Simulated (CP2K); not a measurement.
# UBLYP-D3(BJ)/DZVP-MOLOPT-SR-GTH (core potential) run of InNH3 (SMILES [NH2][InH])

Aim: the vertical doublet–quartet gap of InNH3 at UBLYP-D3(BJ)/DZVP-MOLOPT-SR-GTH (core potential), from 2 runs. 

The results are computed with CP2K 2026.2.

1 further run of the same task is left out (set aside as unsound or not needed). Runs told in other sessions of the task aren't counted.

### Step 1. Starting point

InNH3 has 5 atoms, charge 0, and is taken as a doublet. As SMILES, `[NH2][InH]`. Geometry: relaxed at PBE0-D4/def2-TZVP. This is one conformer, not always the lowest.

Bond lengths: N1–In2 2.036 Å, N1–H3 1.011 Å, N1–H4 1.009 Å, In2–H5 1.761 Å. Angles: N1–In2–H5 116.4°, In2–N1–H3 120.0°, In2–N1–H4 120.8°, H3–N1–H4 109.8°.

### Step 2. A single-point energy at UBLYP-D3(BJ)/DZVP-MOLOPT-SR-GTH (core potential)

job.inp reads:

```
&GLOBAL
    PROJECT job
    RUN_TYPE ENERGY
    PRINT_LEVEL MEDIUM
&END

&FORCE_EVAL
    METHOD QUICKSTEP
    &DFT
        BASIS_SET_FILE_NAME BASIS_MOLOPT
        POTENTIAL_FILE_NAME GTH_POTENTIALS
        CHARGE 0
        MULTIPLICITY 2
        UKS T
        &QS
            METHOD GPW
            EPS_DEFAULT 1.0E-10
        &END
        &MGRID
            CUTOFF 400
            REL_CUTOFF 50
            NGRIDS 4
        &END
        &POISSON
            PERIODIC NONE
            POISSON_SOLVER MULTIPOLE
        &END
        &SCF
            SCF_GUESS ATOMIC
            EPS_SCF 1.0E-05
            MAX_SCF 40
            &OT ON
                MINIMIZER DIIS
                PRECONDITIONER FULL_ALL
            &END
            &OUTER_SCF
                EPS_SCF 1.0E-05
                MAX_SCF 2
            &END
        &END
        &XC
            &XC_FUNCTIONAL BLYP
            &END
            &VDW_POTENTIAL
                POTENTIAL_TYPE PAIR_POTENTIAL
                &PAIR_POTENTIAL
                    TYPE DFTD3(BJ)
                    PARAMETER_FILE_NAME dftd3.dat
                    REFERENCE_FUNCTIONAL BLYP
                    R_CUTOFF 15
                &END
            &END
        &END
        &PRINT
            &MOMENTS
                PERIODIC F
                REFERENCE COM
                MAX_MOMENT 1
            &END
            &MO_CUBES
                NLUMO 2
                NHOMO -1
                WRITE_CUBE F
            &END
            &HIRSHFELD OFF
            &END
        &END
    &END
    &SUBSYS
        # vacuum box
        &CELL
            ABC [angstrom] 8.7 10.8 8.5
            PERIODIC NONE
        &END
        &COORD
            N     -0.299400    -0.736500     0.264700
            In     0.846600     0.946400     0.296000
            H     -0.846800    -0.960800    -0.554700
            H      0.017600    -1.585600     0.707600
            H      0.331900     2.262600    -0.755100
        &END
        &TOPOLOGY
            &CENTER_COORDINATES
            &END
        &END
        &KIND N
            BASIS_SET DZVP-MOLOPT-SR-GTH-q5
            POTENTIAL GTH-BLYP-q5
        &END
        &KIND In
            BASIS_SET DZVP-MOLOPT-SR-GTH-q13
            POTENTIAL GTH-BLYP-q13
        &END
        &KIND H
            BASIS_SET DZVP-MOLOPT-SR-GTH-q1
            POTENTIAL GTH-BLYP-q1
        &END
    &END
&END
```

The run is started by

```bash
$ OMP_NUM_THREADS=1 cp2k.psmp -i job.inp > job.out 2>&1
```

Standard output (excerpt; [...] marks lines left out):

```text
CP2K| version string:                                       CP2K version 2026.2
[...]
 GLOBAL| Method name                                                        CP2K
[...]
 GLOBAL| Run type                                                         ENERGY
[...]
 DFT| Spin unrestricted (spin-polarized) Kohn-Sham calculation               UKS
 DFT| Multiplicity                                                             2
[...]
 DFT| Charge                                                                   0
[...]
 FUNCTIONAL| BECKE88:
 FUNCTIONAL| LYP:
[...]
 QS| Method:                                                                 GPW
[...]
 QS| Density cutoff [a.u.]:                                                200.0
[...]
 QS| Relative density cutoff [a.u.]:                                        25.0
[...]
                             - Atoms:                                          5
[...]
                             - Spherical basis functions:                     53
[...]
 Number of electrons:                                                         11
[...]
     1 OT DIIS     0.15E+00    1.4     0.19617325       -64.0849688597 -6.41E+01
[...]
    38 OT DIIS     0.15E+00    1.6     0.00000782       -67.7589062829 -7.35E-08
  *** SCF run converged in    38 steps ***
[...]
  Overlap energy of the core charge distribution:               0.00000020959687
  Self energy of the core charge distribution:               -119.11380703635032
  Core Hamiltonian energy:                                     37.08656292317399
  Hartree energy:                                              25.19530049927922
  Exchange-correlation energy:                                -10.92154457681920
  Dispersion energy:                                           -0.00541830178834
  Total energy:                                               -67.75890628290779
[...]
                     Mulliken Population Analysis
 #  Atom  Element  Kind  Atomic population (alpha,beta) Net charge  Spin moment
       1     N        1         2.697390     2.619539    -0.316929     0.077850
       2     In       2         6.844532     6.104332     0.051136     0.740200
       3     H        3         0.462796     0.450625     0.086580     0.012171
       4     H        3         0.454251     0.459348     0.086400    -0.005097
       5     H        3         0.541031     0.366156     0.092813     0.174875
 # Total charge and spin       11.000000    10.000000     0.000000     1.000000
[...]
  Dipole moment [Debye]
    X=  0.4038991E+00 Y= -0.6485340E+00 Z= -0.2866829E+00  Total=      0.8160380
[...]
 HOMO - LUMO gap [eV] :    2.065551
 ENERGY| Total FORCE_EVAL ( QS ) energy [hartree]            -67.758906282907787
[...]
```

Run time: 61 s. Hardware: 1 thread of Arm Neoverse V1, shared host; peak memory 0.88 GiB.

### Step 3. The quartet at the same level

molecule.xyz reads:

```xyz
5

N     -0.299400    -0.736500     0.264700
In     0.846600     0.946400     0.296000
H     -0.846800    -0.960800    -0.554700
H      0.017600    -1.585600     0.707600
H      0.331900     2.262600    -0.755100
```

calc.inp reads:

```
&GLOBAL
  PROJECT calc
  RUN_TYPE ENERGY
  PRINT_LEVEL MEDIUM
&END
&FORCE_EVAL
  METHOD Quickstep
  &DFT
    BASIS_SET_FILE_NAME BASIS_MOLOPT
    POTENTIAL_FILE_NAME GTH_POTENTIALS
    MULTIPLICITY 4
    LSD T
    &QS
      METHOD GPW
      EPS_DEFAULT 1.0E-10
    &END
    &MGRID
      CUTOFF 400
      REL_CUTOFF 50
      NGRIDS 4
    &END
    &POISSON
      PERIODIC NONE
      POISSON_SOLVER MULTIPOLE
    &END
    &SCF
      SCF_GUESS ATOMIC
      EPS_SCF 1.0E-05
      MAX_SCF 40
      &OT
        MINIMIZER DIIS
        PRECONDITIONER FULL_ALL
      &END
      &OUTER_SCF
        EPS_SCF 1.0E-05
        MAX_SCF 2
      &END
    &END
    &XC
      &XC_FUNCTIONAL BLYP
      &END
      &VDW_POTENTIAL
        POTENTIAL_TYPE PAIR_POTENTIAL
        &PAIR_POTENTIAL
          TYPE DFTD3(BJ)
          PARAMETER_FILE_NAME dftd3.dat
          REFERENCE_FUNCTIONAL BLYP
          R_CUTOFF 15
        &END
      &END
    &END
    &PRINT
      &MOMENTS
        PERIODIC F
        REFERENCE COM
        MAX_MOMENT 1
      &END
      &MO_CUBES
        NLUMO 2
        NHOMO -1
        WRITE_CUBE F
      &END
      &HIRSHFELD OFF
      &END
    &END
  &END
  &SUBSYS
    &CELL
      ABC 8.7 10.8 8.5
      PERIODIC NONE
    &END
    &TOPOLOGY
      COORD_FILE_NAME molecule.xyz
      COORD_FILE_FORMAT XYZ
      &CENTER_COORDINATES
      &END
    &END
    &KIND N
      BASIS_SET DZVP-MOLOPT-SR-GTH-q5
      POTENTIAL GTH-BLYP-q5
    &END
    &KIND In
      BASIS_SET DZVP-MOLOPT-SR-GTH-q13
      POTENTIAL GTH-BLYP-q13
    &END
    &KIND H
      BASIS_SET DZVP-MOLOPT-SR-GTH-q1
      POTENTIAL GTH-BLYP-q1
    &END
  &END
&END
```

The run is started by

```bash
$ OMP_NUM_THREADS=1 cp2k.psmp calc.inp > calc.out
```

Standard output (excerpt; [...] marks lines left out):

```text
CP2K| version string:                                       CP2K version 2026.2
[...]
 GLOBAL| Method name                                                        CP2K
[...]
 GLOBAL| Run type                                                         ENERGY
[...]
 DFT| Spin unrestricted (spin-polarized) Kohn-Sham calculation               UKS
 DFT| Multiplicity                                                             4
[...]
 DFT| Charge                                                                   0
[...]
 FUNCTIONAL| BECKE88:
 FUNCTIONAL| LYP:
[...]
 QS| Method:                                                                 GPW
[...]
 QS| Density cutoff [a.u.]:                                                200.0
[...]
 QS| Relative density cutoff [a.u.]:                                        25.0
[...]
                             - Atoms:                                          5
[...]
                             - Spherical basis functions:                     53
[...]
 Number of electrons:                                                         12
[...]
     1 OT DIIS     0.15E+00    1.5     0.20104708       -64.0616651231 -6.41E+01
[...]
    29 OT DIIS     0.15E+00    1.6     0.00000987       -67.6068451150 -1.02E-07
  *** SCF run converged in    29 steps ***
[...]
  Overlap energy of the core charge distribution:               0.00000020959687
  Self energy of the core charge distribution:               -119.11380703635032
  Core Hamiltonian energy:                                     37.11524217621638
  Hartree energy:                                              25.27663169654162
  Exchange-correlation energy:                                -10.87949385919005
  Dispersion energy:                                           -0.00541830178834
  Total energy:                                               -67.60684511497384
[...]
  Dipole moment [Debye]
    X= -0.2517098E+01 Y= -0.4072336E+01 Z= -0.4652863E+00  Total=      4.8100100
[...]
 HOMO - LUMO gap [eV] :    0.847317
 ENERGY| Total FORCE_EVAL ( QS ) energy [hartree]            -67.606845114973837
[...]
```

Wall time 48 s (1 thread of Arm Neoverse V1, shared host); peak memory 0.88 GiB.

### Step 4. Results

Level: UBLYP-D3(BJ)/DZVP-MOLOPT-SR-GTH (core potential).

| quantity | value |
| --- | --- |
| doublet: total energy | -67.75891 Eh |
| doublet: dipole moment | 0.82 D |
| doublet: HOMO energy (highest over α and β) | -4.32 eV |
| doublet: LUMO energy (lowest over α and β) | -3.43 eV |
| doublet: dispersion energy | -14.23 kJ/mol |
| doublet: ⟨S²⟩ | 0.753 |
| quartet: total energy | -67.60685 Eh |
| quartet: dipole moment | 4.81 D |
| quartet: HOMO energy (highest over α and β) | -1.91 eV |
| quartet: dispersion energy | -14.23 kJ/mol |
| quartet: ⟨S²⟩ | 3.756 |
| vertical energy of the quartet above the doublet | 4.138 eV |

In words: At this shape the quartet lies 4.14 eV (95 kcal/mol) above the doublet.
